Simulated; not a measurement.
# MoWSe4: the cell at several levels of theory, part 2 of 2


Plane waves. The steps go on from the part before.

### Step 3. r2SCAN+rVV10: cell and atoms

Start: the result of step 2.

The input, input.yaml:

```yaml
crystal:
  lattice:
    - [3.2780381509, 2.9e-09, 0.0]
    - [-1.639019078, 2.8388643119, 0.0]
    - [0.0, 0.0, 12.7614460549]
  atoms:
    - { symbol: Mo, position: [0.6666666667, 0.3333333333, 0.0] }
    - { symbol: W, position: [0.3333333333, 0.6666666667, 0.5] }
    - { symbol: Se, position: [0.3333333333, 0.6666666667, 0.1311235137] }
    - { symbol: Se, position: [0.6666666667, 0.3333333333, 0.6320400549] }
    - { symbol: Se, position: [0.3333333333, 0.6666666667, 0.8688764863] }
    - { symbol: Se, position: [0.6666666667, 0.3333333333, 0.3679599451] }
kpoints:
  mp_grid: { grid: [12, 12, 2] }
hamiltonian:
  xc: r2scan
  dispersion: rvv10
scf:
  occupations: { method: fermi_dirac, width: 0.02 }
relax:
  f_tol: 0.005
  cell: {}
```

Launch:

```
$ dft run input.yaml --threads 4 --pin off --max-ram 6451MiB --backend cpu --events-out ev --progress --plain --runs-dir out
```

The program printed:

```text
Warning: RAYON_NUM_THREADS=4 ignored (pool sized by the plan → 4); use --threads N
Engine: dft, aarch64-unknown-linux-gnu
Pseudopotentials: kind: paw
Pseudopotential: Mo, paw, valence charge 14, recommended cutoff 500 eV (meta_gga), Mo.paw
Pseudopotential: W, paw, valence charge 14, recommended cutoff 500 eV (meta_gga), W.paw
Pseudopotential: Se, paw, valence charge 16, recommended cutoff 500 eV (meta_gga), Se.paw
Functional definition: r2SCAN+rVV10
  parameter k0 = 0.174
  parameter k1 = 0.065
  parameter a1 = 4.9479
  exchange = r2scan_x(k0 = k0, k1 = k1, a1 = a1)
  correlation = r2scan_c + rvv10(11.95, 0.0093)
Crystal: 6 atoms, lattice volume = 118.757 Å³
Basis set: ecut = 500 eV, 2933 PW (Γ), exchange–correlation on 108×108×432 points (64 copies of the dense FFT grid, shifted against one another)
Bands: 56, of which v1, the nominal top of the filled ones, is band 46 counted from 1 (45 counted from 0)
Symmetry: 12 space group operations
Space group: P-6m2 (ITA 187), of the structure as read, at distance tolerance 4.9e-5 Å
k-points: 38 of 288 (time reversal used)
Non-local potential: Mo, projectors of the file, l = 0: 3, l = 1: 2, l = 2: 2, l = 3: 1
Non-local potential: W, projectors of the file, l = 0: 3, l = 1: 2, l = 2: 2, l = 3: 1
Non-local potential: Se, projectors of the file, l = 0: 2, l = 1: 2, l = 2: 3, l = 3: 1
PAW form: soft (Blöchl's): semilocal exchange-correlation on the pseudo side does not see the compensation charge
rVV10 density: all electrons in the spheres
PAW frozen core: Mo, regenerated for the run's functional (the file was generated under x = pbe(κ = 0.804, μ = 0.2195149727645171), c = pbe(β = 0.06672455060314922))
PAW frozen core: W, regenerated for the run's functional (the file was generated under x = pbe(κ = 0.804, μ = 0.2195149727645171), c = pbe(β = 0.06672455060314922))
PAW frozen core: Se, regenerated for the run's functional (the file was generated under x = pbe(κ = 0.804, μ = 0.2195149727645171), c = pbe(β = 0.06672455060314922))
PAW one-centre angular grid: Mo, 590 points (default); XC on 160 Gauss nodes
PAW one-centre angular grid: W, 590 points (default); XC on 160 Gauss nodes
PAW one-centre angular grid: Se, 590 points (default); XC on 160 Gauss nodes
Initial density: superposition of atomic densities (neutral atoms: chi_scale 0, normalization atom), corrected by the library's trained network
Initial wavefunctions: pseudopotential atomic-orbital guess
Functional: x = r2scan, c = r2scan + rvv10(b = 11.95, C = 0.0093); τ floored in thin density (d = 2e-4 eV/Å³)
SCF iter   1: F=—  HF=-37271.937949 eV  |F-HF|=—  |Δ(HF+E_count)|=         —  Δρ=1.10e-2  dr2=3.62e-1  dr2_τ=7.85e-2  ethr=1.77e-3  ⟨swp⟩=6.4  Hψ=7610  notcnv=0  defer=1
preconditioner: auto → Resta (q_TF=auto, 2.615 Å⁻¹)  ε∞=5.8  [insulator: Δε(μ)=0.915 eV  Ē_g=9.349 eV  σ=0.020 eV  W_gap=1.00  n_scr=40 (ndim 8)  ℏωp=20.4 eV  f_vac=0.034  D(μ)=0.00/eV (n_scr^D=0)  ε∞_Penn≈5.8]
SCF iter   2: F=—  HF=-37272.008043 eV  |F-HF|=—  |Δ(HF+E_count)|=   7.01e-2  Δρ=5.47e-3  dr2=4.38e-2  dr2_τ=1.74e-2  ethr=3.94e-4  ⟨swp⟩=2.2  Hψ=3220  notcnv=0  defer=81
SCF iter   3: F=—  HF=-37272.008332 eV  |F-HF|=—  |Δ(HF+E_count)|=   2.89e-4  Δρ=2.92e-3  dr2=6.55e-3  dr2_τ=4.60e-4  ethr=4.76e-5  ⟨swp⟩=2.0  Hψ=2807  notcnv=0  defer=43
automatic band count: iteration 3 solves 55 bands in place of 56: the levels show a gap, and the empty bands left out lie too high to hold charge; the band table lists the bands solved (type scf.n_extra_bands for more)
SCF iter   4: F=—  HF=-37272.012710 eV  |F-HF|=—  |Δ(HF+E_count)|=   4.38e-3  Δρ=7.07e-4  dr2=1.14e-3  dr2_τ=1.14e-4  ethr=7.12e-6  ⟨swp⟩=2.0  Hψ=3705  notcnv=0  defer=43
SCF iter   5: F=—  HF=-37272.012552 eV  |F-HF|=—  |Δ(HF+E_count)|=   1.58e-4  Δρ=2.32e-4  dr2=9.24e-5  dr2_τ=5.10e-6  ethr=1.24e-6  ⟨swp⟩=2.0  Hψ=3816  notcnv=0  defer=43
SCF iter   6: F=—  HF=-37272.012567 eV  |F-HF|=—  |Δ(HF+E_count)|=   1.53e-5  Δρ=1.45e-4  dr2=6.42e-5  dr2_τ=4.57e-6  ethr=1.00e-7  ⟨swp⟩=2.0  Hψ=3735  notcnv=0  defer=43
SCF iter   7: F=—  HF=-37272.012554 eV  |F-HF|=—  |Δ(HF+E_count)|=   1.34e-5  Δρ=6.15e-5  dr2=9.69e-6  dr2_τ=1.96e-7  ethr=6.98e-8  ⟨swp⟩=2.0  Hψ=3703  notcnv=0  defer=43
SCF iter   8: F=—  HF=-37272.012553 eV  |F-HF|=—  |Δ(HF+E_count)|=   8.93e-8  Δρ=1.33e-5  dr2=3.68e-7  dr2_τ=1.05e-8  ethr=1.05e-8  ⟨swp⟩=2.0  Hψ=2681  notcnv=0  defer=43
SCF iter   9: F=-37272.012553 eV  HF=-37272.012553 eV  |F-HF|=2.84e-8  |Δ(HF+E_count)|=   4.25e-8  Δρ=3.36e-6  dr2=1.91e-8  dr2_τ=7.39e-10  ethr=1.09e-10  ⟨swp⟩=4.9  Hψ=7524  notcnv=0
SCF 1 converged in 9 iterations: F = -37272.012553 eV  dr2 = 1.91e-8
relax step   1: F+E_penalty+E_count = -37272.01255343 eV  Δ(F+E_penalty+E_count) = +0.000e0 eV  max|allowed force component| = 3.177e-1 eV/Å  Δτ_max = 0.0000 Å  P = +0.978 GPa  Ω = 118.757 Å³  (9 SCF iters, dr2 threshold 1.00e-7 eV, accepted)
Crystal: 6 atoms, lattice volume = 133.263 Å³
Basis set: ecut = 500 eV, 3409 PW (Γ), exchange–correlation on 108×108×432 points (64 copies of the dense FFT grid, shifted against one another)
rVV10 density: all electrons in the spheres
Initial density: handed on by an earlier stage of this run
Initial wavefunctions: those handed on with the density
iter 1 solved again at ethr=3.96e-4 eV; its pass at ethr=3.10e-3 eV (dr2=3.64e-1 eV) is discarded
SCF iter   1: F=—  HF=-37270.569178 eV  |F-HF|=—  |Δ(HF+E_count)|=         —  Δρ=1.24e-2  dr2=3.64e-1  dr2_τ=7.20e-1  ethr=3.96e-4  ⟨swp⟩=1.1  Hψ=9779  notcnv=0
automatic band count: iteration 1 solves 53 bands in place of 56: the levels show a gap, and the empty bands left out lie too high to hold charge; the band table lists the bands solved (type scf.n_extra_bands for more)
preconditioner: auto → Resta (q_TF=auto, 2.565 Å⁻¹)  ε∞=6.6  [insulator: Δε(μ)=0.593 eV  Ē_g=8.141 eV  σ=0.020 eV  W_gap=1.00  n_scr=52 (ndim 8)  ℏωp=19.3 eV  f_vac=0.145  D(μ)=0.00/eV (n_scr^D=0)  ε∞_Penn≈6.6]
SCF iter   2: F=—  HF=-37271.825565 eV  |F-HF|=—  |Δ(HF+E_count)|=    1.26e0  Δρ=8.13e-3  dr2=1.18e-1  dr2_τ=3.16e-3  ethr=3.96e-4  ⟨swp⟩=2.7  Hψ=3177  notcnv=0  defer=1
SCF iter   3: F=—  HF=-37271.816251 eV  |F-HF|=—  |Δ(HF+E_count)|=   9.31e-3  Δρ=3.34e-3  dr2=4.31e-2  dr2_τ=4.63e-3  ethr=1.29e-4  ⟨swp⟩=3.4  Hψ=3990  notcnv=0
SCF iter   4: F=—  HF=-37271.813146 eV  |F-HF|=—  |Δ(HF+E_count)|=   3.10e-3  Δρ=1.41e-3  dr2=3.79e-3  dr2_τ=2.48e-4  ethr=4.69e-5  ⟨swp⟩=3.5  Hψ=4193  notcnv=0  defer=45
SCF iter   5: F=—  HF=-37271.813345 eV  |F-HF|=—  |Δ(HF+E_count)|=   1.99e-4  Δρ=7.40e-4  dr2=1.91e-3  dr2_τ=1.30e-4  ethr=4.12e-6  ⟨swp⟩=2.0  Hψ=2853  notcnv=0  defer=63
SCF iter   6: F=—  HF=-37271.813353 eV  |F-HF|=—  |Δ(HF+E_count)|=   8.58e-6  Δρ=3.29e-4  dr2=3.44e-4  dr2_τ=3.38e-5  ethr=2.08e-6  ⟨swp⟩=2.0  Hψ=2577  notcnv=0  defer=63
SCF iter   7: F=—  HF=-37271.813315 eV  |F-HF|=—  |Δ(HF+E_count)|=   3.81e-5  Δρ=1.14e-4  dr2=2.13e-5  dr2_τ=3.73e-7  ethr=3.74e-7  ⟨swp⟩=2.0  Hψ=3476  notcnv=0  defer=63
SCF iter   8: F=—  HF=-37271.813320 eV  |F-HF|=—  |Δ(HF+E_count)|=   4.80e-6  Δρ=3.36e-5  dr2=2.41e-6  dr2_τ=1.50e-7  ethr=2.31e-8  ⟨swp⟩=2.0  Hψ=3622  notcnv=0  defer=63
SCF iter   9: F=-37271.813319 eV  HF=-37271.813319 eV  |F-HF|=1.14e-7  |Δ(HF+E_count)|=   1.22e-6  Δρ=1.53e-5  dr2=5.82e-7  dr2_τ=8.28e-9  ethr=6.52e-10  ⟨swp⟩=4.9  Hψ=7545  notcnv=0
SCF 2 converged in 9 iterations: F = -37271.813319 eV  dr2 = 5.82e-7
relax step   2: F+E_penalty+E_count = -37271.81331886 eV  Δ(F+E_penalty+E_count) = +1.992e-1 eV  max|allowed force component| = 1.056e0 eV/Å  Δτ_max = 0.1764 Å  P = -0.101 GPa  Ω = 133.263 Å³  energy of the carried Pulay correction = -2.567e-3 eV  (9 SCF iters, dr2 threshold 6.00e-7 eV, rejected (line search))
Crystal: 6 atoms, lattice volume = 123.570 Å³
Basis set: ecut = 500 eV, 3119 PW (Γ), exchange–correlation on 108×108×432 points (64 copies of the dense FFT grid, shifted against one another)
rVV10 density: all electrons in the spheres
iter 1 solved again at ethr=2.32e-4 eV; its pass at ethr=3.10e-3 eV (dr2=2.14e-1 eV) is discarded
SCF iter   1: F=—  HF=-37271.993547 eV  |F-HF|=—  |Δ(HF+E_count)|=         —  Δρ=8.39e-3  dr2=2.17e-1  dr2_τ=2.90e-1  ethr=2.32e-4  ⟨swp⟩=1.3  Hψ=9110  notcnv=0
automatic band count: iteration 1 solves 53 bands in place of 56: the levels show a gap, and the empty bands left out lie too high to hold charge; the band table lists the bands solved (type scf.n_extra_bands for more)
preconditioner: auto → Resta (q_TF=auto, 2.597 Å⁻¹)  ε∞=6.9  [insulator: Δε(μ)=0.918 eV  Ē_g=8.236 eV  σ=0.020 eV  W_gap=1.00  n_scr=40 (ndim 8)  ℏωp=20.0 eV  f_vac=0.045  D(μ)=0.00/eV (n_scr^D=0)  ε∞_Penn≈6.9]
SCF iter   2: F=—  HF=-37272.052840 eV  |F-HF|=—  |Δ(HF+E_count)|=   5.93e-2  Δρ=5.65e-3  dr2=4.57e-2  dr2_τ=2.70e-3  ethr=2.32e-4  ⟨swp⟩=2.1  Hψ=2966  notcnv=0
SCF iter   3: F=—  HF=-37272.051508 eV  |F-HF|=—  |Δ(HF+E_count)|=   1.33e-3  Δρ=2.44e-3  dr2=1.73e-2  dr2_τ=1.53e-3  ethr=4.96e-5  ⟨swp⟩=2.2  Hψ=2871  notcnv=0  defer=3
SCF iter   4: F=—  HF=-37272.051266 eV  |F-HF|=—  |Δ(HF+E_count)|=   2.42e-4  Δρ=8.28e-4  dr2=1.46e-3  dr2_τ=8.93e-5  ethr=1.88e-5  ⟨swp⟩=3.5  Hψ=3789  notcnv=0  defer=5
SCF iter   5: F=—  HF=-37272.051227 eV  |F-HF|=—  |Δ(HF+E_count)|=   3.91e-5  Δρ=4.54e-4  dr2=5.70e-4  dr2_τ=4.75e-5  ethr=1.59e-6  ⟨swp⟩=2.6  Hψ=3528  notcnv=0  defer=5
SCF iter   6: F=—  HF=-37272.051192 eV  |F-HF|=—  |Δ(HF+E_count)|=   3.48e-5  Δρ=1.50e-4  dr2=5.59e-5  dr2_τ=6.94e-6  ethr=6.20e-7  ⟨swp⟩=2.0  Hψ=2501  notcnv=0  defer=5
SCF iter   7: F=—  HF=-37272.051192 eV  |F-HF|=—  |Δ(HF+E_count)|=   1.78e-7  Δρ=7.46e-5  dr2=9.00e-6  dr2_τ=4.92e-7  ethr=6.07e-8  ⟨swp⟩=2.0  Hψ=3570  notcnv=0  defer=5
SCF iter   8: F=—  HF=-37272.051197 eV  |F-HF|=—  |Δ(HF+E_count)|=   5.05e-6  Δρ=2.78e-5  dr2=1.07e-6  dr2_τ=6.22e-8  ethr=9.78e-9  ⟨swp⟩=2.0  Hψ=3494  notcnv=0  defer=5
SCF iter   9: F=—  HF=-37272.051201 eV  |F-HF|=—  |Δ(HF+E_count)|=   4.12e-6  Δρ=7.31e-6  dr2=7.59e-8  dr2_τ=1.92e-9  ethr=1.16e-9  ⟨swp⟩=2.0  Hψ=2659  notcnv=0  defer=5
SCF iter  10: F=—  HF=-37272.051201 eV  |F-HF|=—  |Δ(HF+E_count)|=   2.71e-8  Δρ=1.34e-6  dr2=3.88e-9  dr2_τ=5.95e-11  ethr=8.25e-11  ⟨swp⟩=2.0  Hψ=2658  notcnv=0  defer=5
SCF iter  11: F=—  HF=-37272.051201 eV  |F-HF|=—  |Δ(HF+E_count)|=   1.05e-9  Δρ=6.44e-7  dr2=1.16e-9  dr2_τ=1.14e-10  ethr=4.22e-12  ⟨swp⟩=2.0  Hψ=2628  notcnv=0  defer=5
SCF iter  12: F=—  HF=-37272.051201 eV  |F-HF|=—  |Δ(HF+E_count)|=  3.64e-11  Δρ=4.34e-7  dr2=5.22e-10  dr2_τ=5.09e-11  ethr=1.26e-12  ⟨swp⟩=2.0  Hψ=2752  notcnv=0  defer=5
SCF iter  13: F=—  HF=-37272.051201 eV  |F-HF|=—  |Δ(HF+E_count)|=  5.09e-11  Δρ=1.55e-7  dr2=6.53e-11  dr2_τ=3.39e-13  ethr=1.00e-12  ⟨swp⟩=1.8  Hψ=2029  notcnv=0  defer=5
SCF iter  14: F=-37272.051201 eV  HF=-37272.051201 eV  |F-HF|=0.00e0  |Δ(HF+E_count)|=    0.00e0  Δρ=4.34e-8  dr2=4.96e-12  dr2_τ=3.12e-13  ethr=1.00e-12  ⟨swp⟩=4.0  Hψ=6255  notcnv=0
SCF 3 converged in 14 iterations: F = -37272.051201 eV  dr2 = 4.96e-12
relax step   3: F+E_penalty+E_count = -37272.05120117 eV  Δ(F+E_penalty+E_count) = -3.865e-2 eV  max|allowed force component| = 1.145e-2 eV/Å  Δτ_max = 0.0604 Å  P = +0.016 GPa  Ω = 123.570 Å³  energy of the carried Pulay correction = -8.857e-4 eV  (14 SCF iters, accepted)
[... 12 lines left out ...]
relax step   4: F+E_penalty+E_count = -37272.05150224 eV  Δ(F+E_penalty+E_count) = -3.011e-4 eV  max|allowed force component| = 6.627e-3 eV/Å  Δτ_max = 0.0041 Å  P = +0.039 GPa  Ω = 123.798 Å³  energy of the carried Pulay correction = -9.268e-4 eV  (6 SCF iters, dr2 threshold 1.29e-7 eV, accepted)
[... 12 lines left out ...]
relax step   5: F+E_penalty+E_count = -37272.05150124 eV  Δ(F+E_penalty+E_count) = +9.970e-7 eV  max|allowed force component| = 6.806e-3 eV/Å  Δτ_max = 0.0016 Å  P = -0.034 GPa  Ω = 123.954 Å³  energy of the carried Pulay correction = -9.549e-4 eV  (6 SCF iters, dr2 threshold 2.10e-8 eV, accepted)
[... 11 lines left out ...]
relax step   6: F+E_penalty+E_count = -37272.05150824 eV  Δ(F+E_penalty+E_count) = -6.994e-6 eV  max|allowed force component| = 8.325e-4 eV/Å  Δτ_max = 0.0002 Å  P = -0.003 GPa  Ω = 123.938 Å³  energy of the carried Pulay correction = -9.519e-4 eV  (5 SCF iters, dr2 threshold 2.90e-9 eV, accepted)
rVV10 density: all electrons in the spheres
Initial wavefunctions: pseudopotential atomic-orbital guess (no wavefunctions were taken with the density)
iter 1 solved again at ethr=2.45e-8 eV; its pass at ethr=3.10e-3 eV (dr2=2.25e-5 eV) is discarded
SCF iter   1: F=—  HF=-37272.052428 eV  |F-HF|=—  |Δ(HF+E_count)|=         —  Δρ=1.12e-4  dr2=1.02e-6  dr2_τ=1.01e-5  ethr=2.45e-8  ⟨swp⟩=4.1  Hψ=14284  notcnv=0
preconditioner: auto → Resta (q_TF=auto, 2.596 Å⁻¹)  ε∞=5.7  [insulator: Δε(μ)=1.052 eV  Ē_g=9.226 eV  σ=0.020 eV  W_gap=1.00  n_scr=40 (ndim 8)  ℏωp=20.0 eV  f_vac=0.063  D(μ)=0.00/eV (n_scr^D=0)  ε∞_Penn≈5.7]
SCF iter   2: F=—  HF=-37272.052510 eV  |F-HF|=—  |Δ(HF+E_count)|=   8.18e-5  Δρ=5.78e-5  dr2=2.75e-7  dr2_τ=1.39e-6  ethr=1.11e-9  ⟨swp⟩=2.0  Hψ=3838  notcnv=0
SCF iter   3: F=—  HF=-37272.052521 eV  |F-HF|=—  |Δ(HF+E_count)|=   1.13e-5  Δρ=2.95e-6  dr2=4.16e-9  dr2_τ=1.84e-9  ethr=2.99e-10  ⟨swp⟩=2.0  Hψ=3040  notcnv=0
SCF iter   4: F=—  HF=-37272.052521 eV  |F-HF|=—  |Δ(HF+E_count)|=   9.55e-9  Δρ=1.28e-6  dr2=1.72e-9  dr2_τ=4.68e-10  ethr=4.53e-12  ⟨swp⟩=2.0  Hψ=3839  notcnv=0
SCF iter   5: F=—  HF=-37272.052521 eV  |F-HF|=—  |Δ(HF+E_count)|=   1.16e-9  Δρ=5.89e-7  dr2=1.77e-10  dr2_τ=1.18e-10  ethr=1.87e-12  ⟨swp⟩=2.0  Hψ=2615  notcnv=0
SCF iter   6: F=-37272.052521 eV  HF=-37272.052521 eV  |F-HF|=1.46e-11  |Δ(HF+E_count)|=  7.42e-10  Δρ=1.38e-7  dr2=4.75e-11  dr2_τ=6.87e-12  ethr=1.00e-12  ⟨swp⟩=4.7  Hψ=6851  notcnv=0
SCF 7 converged in 6 iterations: F = -37272.052521 eV  dr2 = 4.75e-11
relax step   7: F+E_penalty+E_count = -37272.05252148 eV  Δ(F+E_penalty+E_count) = -1.013e-3 eV  max|allowed force component| = 7.461e-4 eV/Å  Δτ_max = 0.0000 Å  P = +0.001 GPa  Ω = 123.938 Å³  stress off target by 2.70e-3 GPa  SCF on the basis re-selected at this cell (its energy is not comparable with the rows above)  (6 SCF iters)
basis re-selected at this cell: Δ(F+E_penalty+E_count) = -1.013e-3 eV, ΔP = +0.003 GPa vs the last step (what re-selecting the basis moved, of the pressure what is left beyond the Pulay correction that the steps carried, after the strain that the cell walked since its last selection, with what the two solves' SCF thresholds leave and, on support functions, any second-order correction that the steps lacked; it is no measure of the basis error at this ecutwfc). This SCF's stress stands 2.70e-3 GPa from its target on what of the cell is left free (relax.cell.stress_tol is 5.00e-2 GPa) and its largest allowed force component is 7.46e-4 eV/Å (relax.f_tol is 5.00e-3 eV/Å): within both
SCF converged after 6 iterations
Free energy (F): -37272.052521 eV
Harris-Foulkes:  -37272.052521 eV  (|F-HF|=1.46e-11)
Internal energy: -37272.052521 eV  (E = F + TS)
E sigma→0 (E₀):  -37272.052521 eV
Fermi energy:    12.642573 eV
--- Per-component energies (eV) ---
  E_band       = -1772.852236
  E_kinetic    = 1368.672868
  E_local      = -11949.405495  (includes V_loc(G=0)·N_el)
  E_nonlocal   = -2235.687463
  E_hartree    = 5691.913726
  E_xc         = -812.934658
  E_vxc        = -939.282151  (∫ρ·V_xc dr)
  E_paw        = -19511.394722  (= ΣΔE_a)
  E_vpaw       = 548.057355  (= ΣTr[D̂ρ^β])
  E_aug_tail   = -0.000867  (compensation charges beyond the density's cutoff)
  E_vtau       = 50.966297  (kinetic-family band-sum trace: ∫τ·v_τ [+ j·A + Jᵃ·Aᵃ] dr)
  E_ewald      = -9815.347679
  E_core_change = -7.868233  (= ΣΔE_core)
  E_smearing   = -0.000000  (= −TS)
  E_closure    = 0.000000  (closes the sum)
  Σ components = -37272.052521   (vs F -37272.052521, Δ=0.00e0)
--- Forces (eV/Å), atoms counted from 1 ---
  atom   1  Mo     0.00000000     0.00000000     0.00000000
  atom   2  W      0.00000000     0.00000000     0.00000000
  atom   3  Se     0.00000000     0.00000000    -0.00074613
  atom   4  Se    -0.00000000    -0.00000000     0.00001798
  atom   5  Se     0.00000000     0.00000000     0.00074613
  atom   6  Se    -0.00000000    -0.00000000    -0.00001798
  max |Σ_I F_I| component: 5.72e-17 eV/Å
--- Stress (GPa, compression-positive) ---
       -0.000180       0.000000       0.000000
        0.000000      -0.000180       0.000000
        0.000000       0.000000       0.002699
  P = ⅓ Tr σ = 0.0008 GPa (0.008 kbar)
--- Relaxed structure (6 steps of the walk, 5 accepted, 1 SCFs on fresh bases) ---
  F+E_penalty+E_count = -37272.05252148 eV   max|allowed force component| = 7.461e-4 eV/Å   (the final SCF, on the basis selected at the relaxed cell)
  cell:  # Å, volume = 123.9376 Å³
    - [3.3024608007727574, 2.9440150626060183e-9, 0.0]
    - [-1.6512304029359703, 2.8600149469995, 0.0]
    - [0.0, 0.0, 13.121907464644863]
  atoms:
    - { symbol: Mo, position: [0.6666666666666665, 0.3333333333333333, -8.531319075078428e-20] }
    - { symbol: W, position: [0.3333333333333332, 0.6666666666666666, 0.5] }
    - { symbol: Se, position: [0.3333333333333332, 0.6666666666666666, 0.12637756626204943] }
    - { symbol: Se, position: [0.6666666666666665, 0.3333333333333333, 0.6268549986581125] }
    - { symbol: Se, position: [0.3333333333333332, 0.6666666666666666, 0.8736224337379503] }
    - { symbol: Se, position: [0.6666666666666665, 0.3333333333333333, 0.37314500134188755] }
```

It took 92 s on 4 threads of Arm Neoverse V2, shared host; peak memory 0.89 GiB.

The steps:

```csv
step,energy change (meV/atom),largest force (eV/Å),pressure (GPa),volume (Å³/atom)
1,0.0,0.3177,0.98,19.793
2*,33.2,1.0557,-0.10,22.210
3,-6.4,0.0115,0.02,20.595
4,-6.5,0.0066,0.04,20.633
5,-6.5,0.0068,-0.03,20.659
6,-6.5,0.0008,0.00,20.656
7,-6.7,0.0007,0.00,20.656
```

A star marks a trial step that the optimiser took back.

Step 7 solves the same cell on a plane-wave basis chosen anew, so the energy can jump there without a move.

The table lists every geometry solved, with passes on a fresh basis, whose energies don't compare exactly with the rows above.

|  | before | after | change |
| --- | --- | --- | --- |
| a (Å) | 3.278 | 3.302 | +0.75 % |
| c (Å) | 12.761 | 13.122 | +2.82 % |
| volume (Å³/atom) | 19.793 | 20.656 | +4.36 % |
| shortest distance (Å) | 2.526 | 2.527 | +0.03 % |
| space group | P-6m2 | P-6m2 | same |

### Step 4. All levels compared

What follows sums up all 2 parts.

```
       level  a (Å)   c (Å)  volume (Å³/atom)  space group  SCF geometries
  PBE-D3(BJ)  3.278  12.761            19.793        P-6m2              10
r2SCAN+rVV10  3.302  13.122            20.656        P-6m2               7
```

In words: The first relaxation changed the volume by -6.4 % from the start. The volume runs from PBE-D3(BJ) (least) to r2SCAN+rVV10 (most), a spread of 4.4 %, or 1.4 % in length if all axes shared it alike.
